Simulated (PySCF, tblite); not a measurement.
# C₈H₈N+: diradical character, part 2 of 4

tblite 0.8.0 and PySCF 2.14.0. Atoms count from 0.

### 7 Diradical character: BP86/def2-SVP, geometry of multiplicity 3

What the job is given:

```
{"job": {"kind": "bs", "xc": "BP86", "basis": "def2-SVP", "rks": true, "grid": 1}, "charge": 1, "high_spin_multiplicity": 3}
N      0.118025     2.003592     1.295834
C     -0.430392     1.000073     0.610233
C      0.432270    -0.001949    -0.009270
C      1.851877     0.138471     0.140705
C      2.783736    -0.759603    -0.277900
C     -0.192216    -1.037869    -0.736914
C     -1.558470    -1.067761    -0.895875
C     -2.380919    -0.057602    -0.320959
C     -1.837847     0.970388     0.406236
H      0.149077     2.078793     2.319730
H      2.204898     1.054745     0.625293
H      3.846372    -0.569433    -0.108954
H      2.525030    -1.692629    -0.784769
H      0.420964    -1.809862    -1.203211
H     -2.022342    -1.866865    -1.477819
H     -3.464440    -0.107262    -0.453191
H     -2.459418     1.748632     0.850814
```

Level: BP86/def2-SVP high-spin, broken-symmetry and restricted single points, gas phase.

The log of the run:

```text
high-spin state, multiplicity 3
final grid: 66336 points
cycle   1  E = -363.7494242812  dE = -6.907e-02  |g| = 1.804e-01  |ddm| = 1.580e+00
cycle   2  E = -363.6611971308  dE =  8.823e-02  |g| = 4.063e-01  |ddm| = 8.397e-01
cycle   3  E = -363.7684003303  dE = -1.072e-01  |g| = 9.800e-02  |ddm| = 6.647e-01
cycle   4  E = -363.7734122126  dE = -5.012e-03  |g| = 4.710e-02  |ddm| = 1.847e-01
cycle   5  E = -363.7742263808  dE = -8.142e-04  |g| = 3.897e-02  |ddm| = 1.138e-01
cycle   6  E = -363.7751591569  dE = -9.328e-04  |g| = 1.179e-02  |ddm| = 5.437e-02
cycle   7  E = -363.7752641957  dE = -1.050e-04  |g| = 7.154e-03  |ddm| = 2.444e-02
cycle   8  E = -363.7752924618  dE = -2.827e-05  |g| = 4.559e-03  |ddm| = 1.391e-02
cycle   9  E = -363.7753043849  dE = -1.192e-05  |g| = 1.709e-03  |ddm| = 7.657e-03
cycle  10  E = -363.7753065501  dE = -2.165e-06  |g| = 5.188e-04  |ddm| = 3.349e-03
cycle  11  E = -363.7753066868  dE = -1.367e-07  |g| = 1.608e-04  |ddm| = 6.801e-04
cycle  12  E = -363.7753066982  dE = -1.145e-08  |g| = 1.101e-04  |ddm| = 3.659e-04
cycle  13  E = -363.7753067050  dE = -6.710e-09  |g| = 5.067e-05  |ddm| = 1.623e-04
converged SCF energy = -363.7753067050

broken-symmetry state, M_S = 0, start: spins of the second site flipped
final grid: 66336 points
cycle   1  E = -363.7684661696  dE = -5.731e-04  |g| = 7.403e-02  |ddm| = 3.924e-01
cycle   2  E = -363.7058209145  dE =  6.265e-02  |g| = 3.121e-01  |ddm| = 5.544e-01
cycle   3  E = -363.7719797476  dE = -6.616e-02  |g| = 2.321e-02  |ddm| = 4.335e-01
cycle   4  E = -363.7717946559  dE =  1.851e-04  |g| = 2.680e-02  |ddm| = 7.551e-02
cycle   5  E = -363.7723213325  dE = -5.267e-04  |g| = 7.813e-03  |ddm| = 4.976e-02
cycle   6  E = -363.7723566405  dE = -3.531e-05  |g| = 4.342e-03  |ddm| = 1.321e-02
cycle   7  E = -363.7723682144  dE = -1.157e-05  |g| = 1.848e-03  |ddm| = 6.561e-03
cycle   8  E = -363.7723703747  dE = -2.160e-06  |g| = 1.390e-03  |ddm| = 4.339e-03
cycle   9  E = -363.7723715887  dE = -1.214e-06  |g| = 4.800e-04  |ddm| = 1.798e-03
cycle  10  E = -363.7723716101  dE = -2.138e-08  |g| = 3.644e-04  |ddm| = 1.027e-03
cycle  11  E = -363.7723717583  dE = -1.482e-07  |g| = 1.298e-04  |ddm| = 5.988e-04
cycle  12  E = -363.7723717697  dE = -1.136e-08  |g| = 7.337e-05  |ddm| = 4.022e-04
cycle  13  E = -363.7723717723  dE = -2.613e-09  |g| = 4.766e-05  |ddm| = 1.769e-04
converged SCF energy = -363.7723717723

<S^2> high spin = 2.0121, broken symmetry = 0.9359
E(HS) - E(BS) = -644.14 cm-1
J_noodleman = 644.14 cm-1
J_unprojected = 322.07 cm-1
J_yamaguchi = 598.56 cm-1

restricted closed-shell singlet
final grid: 66336 points
cycle   1  E = -361.1725685595  dE =  2.494e+00  |g| = 2.360e+00  |ddm| = 2.916e+00
cycle   2  E = -314.8306578131  dE =  4.634e+01  |g| = 1.019e+01  |ddm| = 3.455e+01
cycle   3  E = -356.5294701602  dE = -4.170e+01  |g| = 4.432e+00  |ddm| = 3.290e+01
cycle   4  E = -362.0148522533  dE = -5.485e+00  |g| = 2.306e+00  |ddm| = 4.648e+00
cycle   5  E = -362.1196927045  dE = -1.048e-01  |g| = 2.000e+00  |ddm| = 3.132e+00
cycle   6  E = -363.3913893134  dE = -1.272e+00  |g| = 9.650e-01  |ddm| = 2.166e+00
cycle   7  E = -363.5108902646  dE = -1.195e-01  |g| = 8.245e-01  |ddm| = 2.168e+00
cycle   8  E = -363.7249488909  dE = -2.141e-01  |g| = 2.903e-01  |ddm| = 1.941e+00
cycle   9  E = -363.5343336399  dE =  1.906e-01  |g| = 6.808e-01  |ddm| = 2.223e+00
cycle  10  E = -363.6862840198  dE = -1.520e-01  |g| = 4.427e-01  |ddm| = 2.052e+00
cycle  11  E = -363.5611220991  dE =  1.252e-01  |g| = 6.328e-01  |ddm| = 2.018e+00
cycle  12  E = -363.5665024833  dE = -5.380e-03  |g| = 6.247e-01  |ddm| = 4.470e-02
cycle  13  E = -363.5560739907  dE =  1.043e-02  |g| = 6.411e-01  |ddm| = 1.067e-01
cycle  14  E = -363.5597740032  dE = -3.700e-03  |g| = 6.392e-01  |ddm| = 6.763e-02
cycle  15  E = -363.6661940035  dE = -1.064e-01  |g| = 4.629e-01  |ddm| = 7.460e-01
cycle  16  E = -363.5223242168  dE =  1.439e-01  |g| = 6.872e-01  |ddm| = 1.328e+00
cycle  17  E = -363.7181625158  dE = -1.958e-01  |g| = 3.043e-01  |ddm| = 2.284e+00
cycle  18  E = -363.6986513773  dE =  1.951e-02  |g| = 3.787e-01  |ddm| = 1.823e+00
cycle  19  E = -363.6829739312  dE =  1.568e-02  |g| = 4.435e-01  |ddm| = 1.334e+00
cycle  20  E = -363.7527522881  dE = -6.978e-02  |g| = 9.918e-02  |ddm| = 8.401e-01
cycle  21  E = -363.7307279248  dE =  2.202e-02  |g| = 1.932e-01  |ddm| = 1.820e+00
cycle  22  E = -363.7564220662  dE = -2.569e-02  |g| = 4.159e-02  |ddm| = 1.710e+00
cycle  23  E = -363.6912665041  dE =  6.516e-02  |g| = 3.437e-01  |ddm| = 2.174e+00
cycle  24  E = -363.7293202350  dE = -3.805e-02  |g| = 2.442e-01  |ddm| = 1.657e+00
cycle  25  E = -363.5561900176  dE =  1.731e-01  |g| = 6.310e-01  |ddm| = 2.227e+00
cycle  26  E = -363.6190703300  dE = -6.288e-02  |g| = 5.476e-01  |ddm| = 5.366e-01
cycle  27  E = -363.6470724440  dE = -2.800e-02  |g| = 4.971e-01  |ddm| = 2.007e-01
cycle  28  E = -363.7563617481  dE = -1.093e-01  |g| = 3.693e-02  |ddm| = 1.200e+00
cycle  29  E = -363.6731456331  dE =  8.322e-02  |g| = 3.990e-01  |ddm| = 2.217e+00
cycle  30  E = -363.6758670884  dE = -2.721e-03  |g| = 3.913e-01  |ddm| = 2.024e-02
cycle  31  E = -363.5573576784  dE =  1.185e-01  |g| = 6.240e-01  |ddm| = 9.658e-01
cycle  32  E = -363.7017711836  dE = -1.444e-01  |g| = 3.035e-01  |ddm| = 1.210e+00
cycle  33  E = -363.6012669219  dE =  1.005e-01  |g| = 5.582e-01  |ddm| = 8.558e-01
cycle  34  E = -363.5885957078  dE =  1.267e-02  |g| = 5.786e-01  |ddm| = 8.870e-02
cycle  35  E = -363.5943067169  dE = -5.711e-03  |g| = 5.701e-01  |ddm| = 5.216e-02
SCF not converged, last energy = -363.5943067169
restart with level shift 0.3
final grid: 66336 points
cycle   1  E = -363.5973025602  dE =  6.947e-02  |g| = 8.029e-01  |ddm| = 1.717e+00
cycle   2  E = -363.4426547019  dE =  1.546e-01  |g| = 1.181e+00  |ddm| = 1.877e+00
cycle   3  E = -363.6773680334  dE = -2.347e-01  |g| = 4.945e-01  |ddm| = 5.874e-01
cycle   4  E = -363.7351905476  dE = -5.782e-02  |g| = 1.924e-01  |ddm| = 3.981e-01
cycle   5  E = -363.7476490775  dE = -1.246e-02  |g| = 6.223e-02  |ddm| = 1.911e-01
cycle   6  E = -363.7504756223  dE = -2.827e-03  |g| = 2.600e-02  |ddm| = 9.147e-02
cycle   7  E = -363.7515313895  dE = -1.056e-03  |g| = 2.184e-02  |ddm| = 7.748e-02
cycle   8  E = -363.7522733270  dE = -7.419e-04  |g| = 1.926e-02  |ddm| = 6.308e-02
cycle   9  E = -363.7528297292  dE = -5.564e-04  |g| = 1.940e-02  |ddm| = 5.404e-02
cycle  10  E = -363.7533185089  dE = -4.888e-04  |g| = 1.835e-02  |ddm| = 4.726e-02
...
cycle  60  E = -363.7569003712  dE =  2.425e-06  |g| = 4.167e-03  |ddm| = 2.795e-03
cycle  61  E = -363.7568987125  dE =  1.659e-06  |g| = 4.887e-03  |ddm| = 1.391e-03
cycle  62  E = -363.7569029765  dE = -4.264e-06  |g| = 3.199e-03  |ddm| = 2.812e-03
cycle  63  E = -363.7569031973  dE = -2.208e-07  |g| = 3.476e-03  |ddm| = 1.437e-03
cycle  64  E = -363.7569066580  dE = -3.461e-06  |g| = 1.893e-03  |ddm| = 2.704e-03
cycle  65  E = -363.7569058377  dE =  8.203e-07  |g| = 2.925e-03  |ddm| = 2.427e-03
cycle  66  E = -363.7569078997  dE = -2.062e-06  |g| = 1.823e-03  |ddm| = 1.722e-03
cycle  67  E = -363.7569089144  dE = -1.015e-06  |g| = 1.353e-03  |ddm| = 1.381e-03
cycle  68  E = -363.7569092862  dE = -3.718e-07  |g| = 1.413e-03  |ddm| = 1.230e-03
cycle  69  E = -363.7569100567  dE = -7.705e-07  |g| = 8.685e-04  |ddm| = 1.395e-03
cycle  70  E = -363.7569102747  dE = -2.180e-07  |g| = 1.073e-03  |ddm| = 1.253e-03
SCF not converged, last energy = -363.7569102747
```

Wall time 3.3 min (1 thread of Intel Xeon at 2.70GHz, shared host); peak memory 0.59 GiB.

The closed-shell SCF did not converge, so its energy is left aside; the high-spin and broken-symmetry states did.

From this job:

```tsv
quantity	value
J (Yamaguchi)	599 cm⁻¹
low less high spin, projected	3.4 kcal/mol
```

### 8 Diradical character: CASSCF and SC-NEVPT2/def2-SVP, X2C (2,2), geometry of multiplicity 3

The job, as its differences from that of step 7:

```diff
@@ -1,2 +1,2 @@
-{"job": {"kind": "bs", "xc": "BP86", "basis": "def2-SVP", "rks": true, "grid": 1}, "charge": 1, "high_spin_multiplicity": 3}
+{"job": {"kind": "cas", "basis": "def2-SVP", "active": "magnetic", "x2c": true}, "charge": 1, "high_spin_multiplicity": 3}
 N      0.118025     2.003592     1.295834
```

Level: CASSCF and SC-NEVPT2/def2-SVP spin states, scalar X2C, gas phase.

The log of the run:

```text
start orbitals: natural orbitals of the high-spin HF determinant (converged)
active space: 2 electrons in 2 orbitals, 30 closed; orbitals optimised for multiplicities 3 1
macro   0  E = -361.5637834034  dE =  0.000e+00  |g| = 1.443e-01
macro   1  E = -361.5721756072  dE = -8.392e-03  |g| = 8.829e-02
macro   2  E = -361.5767758187  dE = -4.600e-03  |g| = 5.685e-02
macro   3  E = -361.5775607233  dE = -7.849e-04  |g| = 3.146e-02
macro   4  E = -361.5779515014  dE = -3.908e-04  |g| = 1.683e-02
macro   5  E = -361.5781045928  dE = -1.531e-04  |g| = 1.393e-02
macro   6  E = -361.5782173438  dE = -1.128e-04  |g| = 1.242e-02
macro   7  E = -361.5783052718  dE = -8.793e-05  |g| = 1.034e-02
macro   8  E = -361.5783615386  dE = -5.627e-05  |g| = 7.778e-03
macro   9  E = -361.5784051777  dE = -4.364e-05  |g| = 7.414e-03
macro  10  E = -361.5784291476  dE = -2.397e-05  |g| = 5.620e-03
macro  11  E = -361.5784444638  dE = -1.532e-05  |g| = 3.858e-03
macro  12  E = -361.5784526749  dE = -8.211e-06  |g| = 3.078e-03
macro  13  E = -361.5784578094  dE = -5.134e-06  |g| = 2.401e-03
macro  14  E = -361.5784605499  dE = -2.741e-06  |g| = 1.727e-03
macro  15  E = -361.5784615430  dE = -9.931e-07  |g| = 9.909e-04
macro  16  E = -361.5784625912  dE = -1.048e-06  |g| = 8.744e-04
macro  17  E = -361.5784629528  dE = -3.616e-07  |g| = 7.925e-04
macro  18  E = -361.5784634112  dE = -4.585e-07  |g| = 5.024e-04
macro  19  E = -361.5784635198  dE = -1.086e-07  |g| = 2.863e-04
macro  20  E = -361.5784635710  dE = -5.119e-08  |g| = 1.884e-04
CASSCF converged, mean energy = -361.5784635710
2S+1 = 3  root 0  E(CAS) = -361.58045464  E(NEVPT2) = -362.73327080  occupations 1.000 1.000
2S+1 = 1  root 0  E(CAS) = -361.57647250  E(NEVPT2) = -362.72994685  occupations 1.195 0.805
2S+1 = 1  root 1  E(CAS) = -361.34169051  E(NEVPT2) = -362.85535921  occupations 1.853 0.147
2S+1 = 1  root 2  E(CAS) = -361.32476290  E(NEVPT2) = -362.69223027  occupations 1.864 0.136
D(spin-spin) = 0.0505 cm-1, E/D = 0.328
D(spin-orbit) = 0.0196 cm-1, D(total) = 0.0631 cm-1, E/D = 0.226
```

It took 26 s on 1 thread of Intel Xeon at 2.70GHz, shared host; peak memory 0.59 GiB.


### 9 Diradical character: BP86/def2-SVP, other SCF options, geometry of multiplicity 3

The job, as its differences from that of step 8:

```diff
@@ -1,2 +1,2 @@
-{"job": {"kind": "cas", "basis": "def2-SVP", "active": "magnetic", "x2c": true}, "charge": 1, "high_spin_multiplicity": 3}
+{"job": {"kind": "bs", "xc": "BP86", "basis": "def2-SVP", "rks": true, "grid": 1, "scf": {"conv": 1e-06, "max_cycle": 92}}, "charge": 1, "high_spin_multiplicity": 3}
 N      0.118025     2.003592     1.295834
```

Level: BP86/def2-SVP high-spin, broken-symmetry and restricted single points, gas phase.

The log of the run:

```text
high-spin state, multiplicity 3
final grid: 66336 points
cycle   1  E = -363.7166415578  dE =  1.281e+00  |g| = 3.037e-01  |ddm| = 3.733e+00
cycle   2  E = -362.9933646270  dE =  7.233e-01  |g| = 1.056e+00  |ddm| = 1.507e+00
cycle   3  E = -363.7205090490  dE = -7.271e-01  |g| = 3.020e-01  |ddm| = 1.369e+00
cycle   4  E = -363.7725994934  dE = -5.209e-02  |g| = 6.794e-02  |ddm| = 3.706e-01
cycle   5  E = -363.7715100808  dE =  1.089e-03  |g| = 7.853e-02  |ddm| = 1.638e-01
cycle   6  E = -363.7743354545  dE = -2.825e-03  |g| = 3.707e-02  |ddm| = 1.465e-01
cycle   7  E = -363.7751962879  dE = -8.608e-04  |g| = 1.140e-02  |ddm| = 6.485e-02
cycle   8  E = -363.7752657424  dE = -6.945e-05  |g| = 7.397e-03  |ddm| = 2.660e-02
cycle   9  E = -363.7753033156  dE = -3.757e-05  |g| = 1.830e-03  |ddm| = 8.959e-03
cycle  10  E = -363.7753052647  dE = -1.949e-06  |g| = 1.260e-03  |ddm| = 3.451e-03
cycle  11  E = -363.7753062244  dE = -9.598e-07  |g| = 7.040e-04  |ddm| = 2.242e-03
converged SCF energy = -363.7753062244

broken-symmetry state, M_S = 0, start: spins of the second site flipped
final grid: 66336 points
cycle   1  E = -363.7679644271  dE = -1.157e-04  |g| = 7.871e-02  |ddm| = 3.971e-01
cycle   2  E = -363.6945134543  dE =  7.345e-02  |g| = 3.370e-01  |ddm| = 5.945e-01
cycle   3  E = -363.7719766985  dE = -7.746e-02  |g| = 2.360e-02  |ddm| = 4.625e-01
cycle   4  E = -363.7716749620  dE =  3.017e-04  |g| = 2.947e-02  |ddm| = 7.882e-02
cycle   5  E = -363.7723216435  dE = -6.467e-04  |g| = 7.903e-03  |ddm| = 5.376e-02
cycle   6  E = -363.7723585337  dE = -3.689e-05  |g| = 4.074e-03  |ddm| = 1.307e-02
cycle   7  E = -363.7723687345  dE = -1.020e-05  |g| = 1.645e-03  |ddm| = 6.336e-03
cycle   8  E = -363.7723706696  dE = -1.935e-06  |g| = 1.250e-03  |ddm| = 4.018e-03
cycle   9  E = -363.7723716688  dE = -9.991e-07  |g| = 3.746e-04  |ddm| = 1.634e-03
converged SCF energy = -363.7723716688

<S^2> high spin = 2.0119, broken symmetry = 0.9357
E(HS) - E(BS) = -644.06 cm-1
J_noodleman = 644.06 cm-1
J_unprojected = 322.03 cm-1
J_yamaguchi = 598.48 cm-1

restricted closed-shell singlet
final grid: 66336 points
cycle   1  E = -361.1800992541  dE =  2.487e+00  |g| = 2.359e+00  |ddm| = 2.913e+00
cycle   2  E = -314.9086322144  dE =  4.627e+01  |g| = 1.019e+01  |ddm| = 3.440e+01
cycle   3  E = -356.7824233560  dE = -4.187e+01  |g| = 4.449e+00  |ddm| = 3.275e+01
cycle   4  E = -362.1071362408  dE = -5.325e+00  |g| = 2.294e+00  |ddm| = 4.372e+00
cycle   5  E = -362.5483198098  dE = -4.412e-01  |g| = 1.734e+00  |ddm| = 2.630e+00
cycle   6  E = -363.4476330003  dE = -8.993e-01  |g| = 9.664e-01  |ddm| = 2.128e+00
cycle   7  E = -363.6020093589  dE = -1.544e-01  |g| = 6.896e-01  |ddm| = 1.957e+00
cycle   8  E = -363.7009859698  dE = -9.898e-02  |g| = 4.004e-01  |ddm| = 1.918e+00
cycle   9  E = -363.7070102153  dE = -6.024e-03  |g| = 3.562e-01  |ddm| = 1.717e+00
cycle  10  E = -363.6854258718  dE =  2.158e-02  |g| = 4.242e-01  |ddm| = 1.603e+00
cycle  11  E = -363.7503849213  dE = -6.496e-02  |g| = 1.390e-01  |ddm| = 7.819e-01
cycle  12  E = -363.7158527578  dE =  3.453e-02  |g| = 2.494e-01  |ddm| = 1.962e+00
cycle  13  E = -363.7276761717  dE = -1.182e-02  |g| = 2.709e-01  |ddm| = 1.598e+00
cycle  14  E = -363.7322273107  dE = -4.551e-03  |g| = 2.469e-01  |ddm| = 5.081e-02
cycle  15  E = -363.7335977932  dE = -1.370e-03  |g| = 2.437e-01  |ddm| = 1.011e-01
cycle  16  E = -363.7365306397  dE = -2.933e-03  |g| = 2.272e-01  |ddm| = 9.198e-02
cycle  17  E = -363.7280524698  dE =  8.478e-03  |g| = 2.614e-01  |ddm| = 3.244e-01
cycle  18  E = -363.5342829534  dE =  1.938e-01  |g| = 6.886e-01  |ddm| = 2.166e+00
cycle  19  E = -363.7441491823  dE = -2.099e-01  |g| = 1.768e-01  |ddm| = 1.767e+00
cycle  20  E = -363.7176060336  dE =  2.654e-02  |g| = 3.162e-01  |ddm| = 9.131e-01
cycle  21  E = -363.5547234053  dE =  1.629e-01  |g| = 6.403e-01  |ddm| = 1.957e+00
cycle  22  E = -363.6687188110  dE = -1.140e-01  |g| = 4.522e-01  |ddm| = 1.746e+00
cycle  23  E = -363.7289696373  dE = -6.025e-02  |g| = 2.461e-01  |ddm| = 1.952e+00
cycle  24  E = -363.7340187557  dE = -5.049e-03  |g| = 2.337e-01  |ddm| = 3.917e-01
cycle  25  E = -363.7351031150  dE = -1.084e-03  |g| = 2.326e-01  |ddm| = 1.600e-01
cycle  26  E = -363.7310846477  dE =  4.018e-03  |g| = 2.436e-01  |ddm| = 2.927e-01
cycle  27  E = -363.7240098813  dE =  7.075e-03  |g| = 2.414e-01  |ddm| = 7.680e-01
cycle  28  E = -363.7224560742  dE =  1.554e-03  |g| = 2.876e-01  |ddm| = 9.638e-01
cycle  29  E = -363.7368496032  dE = -1.439e-02  |g| = 2.167e-01  |ddm| = 4.357e-01
cycle  30  E = -363.7396690255  dE = -2.819e-03  |g| = 2.131e-01  |ddm| = 1.416e-01
cycle  31  E = -363.5384203564  dE =  2.012e-01  |g| = 7.045e-01  |ddm| = 1.940e+00
cycle  32  E = -363.7531531894  dE = -2.147e-01  |g| = 1.128e-01  |ddm| = 1.567e+00
cycle  33  E = -363.7462888827  dE =  6.864e-03  |g| = 1.658e-01  |ddm| = 5.067e-01
cycle  34  E = -363.6530379112  dE =  9.325e-02  |g| = 4.827e-01  |ddm| = 1.611e+00
cycle  35  E = -363.5659737349  dE =  8.706e-02  |g| = 6.171e-01  |ddm| = 1.643e+00
cycle  36  E = -363.7317902410  dE = -1.658e-01  |g| = 1.926e-01  |ddm| = 1.792e+00
cycle  37  E = -363.7289169195  dE =  2.873e-03  |g| = 2.430e-01  |ddm| = 6.259e-01
cycle  38  E = -363.7263954108  dE =  2.522e-03  |g| = 2.651e-01  |ddm| = 1.990e-01
cycle  39  E = -363.7272400252  dE = -8.446e-04  |g| = 2.630e-01  |ddm| = 5.380e-02
cycle  40  E = -363.7492458017  dE = -2.201e-02  |g| = 1.423e-01  |ddm| = 6.554e-01
cycle  41  E = -363.5337923513  dE =  2.155e-01  |g| = 6.593e-01  |ddm| = 2.109e+00
cycle  42  E = -363.5209324353  dE =  1.286e-02  |g| = 6.947e-01  |ddm| = 1.788e-01
cycle  43  E = -363.5312944011  dE = -1.036e-02  |g| = 6.727e-01  |ddm| = 6.811e-02
cycle  44  E = -363.5271036339  dE =  4.191e-03  |g| = 6.711e-01  |ddm| = 2.515e-01
cycle  45  E = -363.5084654894  dE =  1.864e-02  |g| = 7.078e-01  |ddm| = 1.229e-01
cycle  46  E = -363.5714189838  dE = -6.295e-02  |g| = 6.231e-01  |ddm| = 8.711e-01
cycle  47  E = -363.5319798014  dE =  3.944e-02  |g| = 6.672e-01  |ddm| = 5.926e-01
cycle  48  E = -363.5209925647  dE =  1.099e-02  |g| = 6.916e-01  |ddm| = 5.953e-01
cycle  49  E = -362.9133322972  dE =  6.077e-01  |g| = 1.611e+00  |ddm| = 2.271e+00
cycle  50  E = -363.4244385579  dE = -5.111e-01  |g| = 9.227e-01  |ddm| = 1.400e+00
cycle  51  E = -363.7062628062  dE = -2.818e-01  |g| = 4.106e-01  |ddm| = 1.125e+00
cycle  52  E = -363.7079489450  dE = -1.686e-03  |g| = 3.746e-01  |ddm| = 4.461e-01
cycle  53  E = -363.6640548484  dE =  4.389e-02  |g| = 4.633e-01  |ddm| = 1.486e+00
cycle  54  E = -363.7439916302  dE = -7.994e-02  |g| = 1.959e-01  |ddm| = 1.439e+00
cycle  55  E = -363.7221826573  dE =  2.181e-02  |g| = 2.594e-01  |ddm| = 1.187e+00
cycle  56  E = -363.5136686071  dE =  2.085e-01  |g| = 7.015e-01  |ddm| = 2.164e+00
cycle  57  E = -363.5235226379  dE = -9.854e-03  |g| = 6.859e-01  |ddm| = 1.639e-01
cycle  58  E = -363.7517375183  dE = -2.282e-01  |g| = 1.240e-01  |ddm| = 1.830e+00
cycle  59  E = -363.6435999926  dE =  1.081e-01  |g| = 5.037e-01  |ddm| = 1.091e+00
cycle  60  E = -363.5843242543  dE =  5.928e-02  |g| = 5.835e-01  |ddm| = 1.677e+00
cycle  61  E = -363.7402082402  dE = -1.559e-01  |g| = 2.047e-01  |ddm| = 2.208e+00
cycle  62  E = -363.7311294756  dE =  9.079e-03  |g| = 2.387e-01  |ddm| = 3.424e-01
cycle  63  E = -363.5660982314  dE =  1.650e-01  |g| = 6.227e-01  |ddm| = 2.182e+00
cycle  64  E = -363.7507244874  dE = -1.846e-01  |g| = 1.221e-01  |ddm| = 1.483e+00
cycle  65  E = -363.7313213479  dE =  1.940e-02  |g| = 2.311e-01  |ddm| = 1.385e+00
cycle  66  E = -363.7422590953  dE = -1.094e-02  |g| = 1.880e-01  |ddm| = 1.514e+00
cycle  67  E = -363.7317101142  dE =  1.055e-02  |g| = 2.182e-01  |ddm| = 1.634e+00
cycle  68  E = -363.7316854663  dE =  2.465e-05  |g| = 2.200e-01  |ddm| = 4.245e-02
cycle  69  E = -363.5834536424  dE =  1.482e-01  |g| = 5.959e-01  |ddm| = 1.997e+00
cycle  70  E = -363.5404841893  dE =  4.297e-02  |g| = 6.475e-01  |ddm| = 9.728e-01
cycle  71  E = -363.6940479321  dE = -1.536e-01  |g| = 3.321e-01  |ddm| = 1.617e+00
cycle  72  E = -363.7495753732  dE = -5.553e-02  |g| = 1.367e-01  |ddm| = 2.018e+00
cycle  73  E = -363.7405011776  dE =  9.074e-03  |g| = 2.010e-01  |ddm| = 9.240e-01
cycle  74  E = -363.5583144621  dE =  1.822e-01  |g| = 6.237e-01  |ddm| = 2.002e+00
cycle  75  E = -363.5695578305  dE = -1.124e-02  |g| = 6.081e-01  |ddm| = 1.249e-01
cycle  76  E = -363.7315978809  dE = -1.620e-01  |g| = 1.566e-01  |ddm| = 1.500e+00
cycle  77  E = -363.6047781943  dE =  1.268e-01  |g| = 5.713e-01  |ddm| = 2.208e+00
cycle  78  E = -363.5597617886  dE =  4.502e-02  |g| = 6.219e-01  |ddm| = 1.284e+00
cycle  79  E = -363.5627130079  dE = -2.951e-03  |g| = 6.173e-01  |ddm| = 4.160e-02
cycle  80  E = -363.7278751094  dE = -1.652e-01  |g| = 2.605e-01  |ddm| = 2.217e+00
cycle  81  E = -363.7258384215  dE =  2.037e-03  |g| = 2.720e-01  |ddm| = 4.470e-01
cycle  82  E = -363.6923572747  dE =  3.348e-02  |g| = 4.074e-01  |ddm| = 1.600e+00
cycle  83  E = -363.7056240446  dE = -1.327e-02  |g| = 3.548e-01  |ddm| = 2.177e-01
cycle  84  E = -363.7031844609  dE =  2.440e-03  |g| = 3.585e-01  |ddm| = 1.121e-01
cycle  85  E = -363.7559830168  dE = -5.280e-02  |g| = 5.299e-02  |ddm| = 8.025e-01
cycle  86  E = -363.7081487276  dE =  4.783e-02  |g| = 2.785e-01  |ddm| = 2.114e+00
cycle  87  E = -363.7355231293  dE = -2.737e-02  |g| = 1.419e-01  |ddm| = 6.363e-01
cycle  88  E = -363.7352652755  dE =  2.579e-04  |g| = 1.728e-01  |ddm| = 2.997e-01
cycle  89  E = -363.7351981601  dE =  6.712e-05  |g| = 1.743e-01  |ddm| = 1.156e-02
cycle  90  E = -363.7351281523  dE =  7.001e-05  |g| = 2.163e-01  |ddm| = 5.964e-01
cycle  91  E = -363.6563410020  dE =  7.879e-02  |g| = 4.796e-01  |ddm| = 1.968e+00
cycle  92  E = -363.6488830343  dE =  7.458e-03  |g| = 4.943e-01  |ddm| = 5.337e-02
SCF not converged, last energy = -363.6488830343
```

Wall time 2.7 min (1 thread of Intel Xeon at 2.70GHz, shared host); peak memory 0.6 GiB.

The closed-shell SCF did not converge, so its energy is left aside; the high-spin and broken-symmetry states did.

In short:

```tsv
quantity	value
J (Yamaguchi)	598 cm⁻¹
low less high spin, projected	3.4 kcal/mol
```

(Continued in part 3 of 4.)
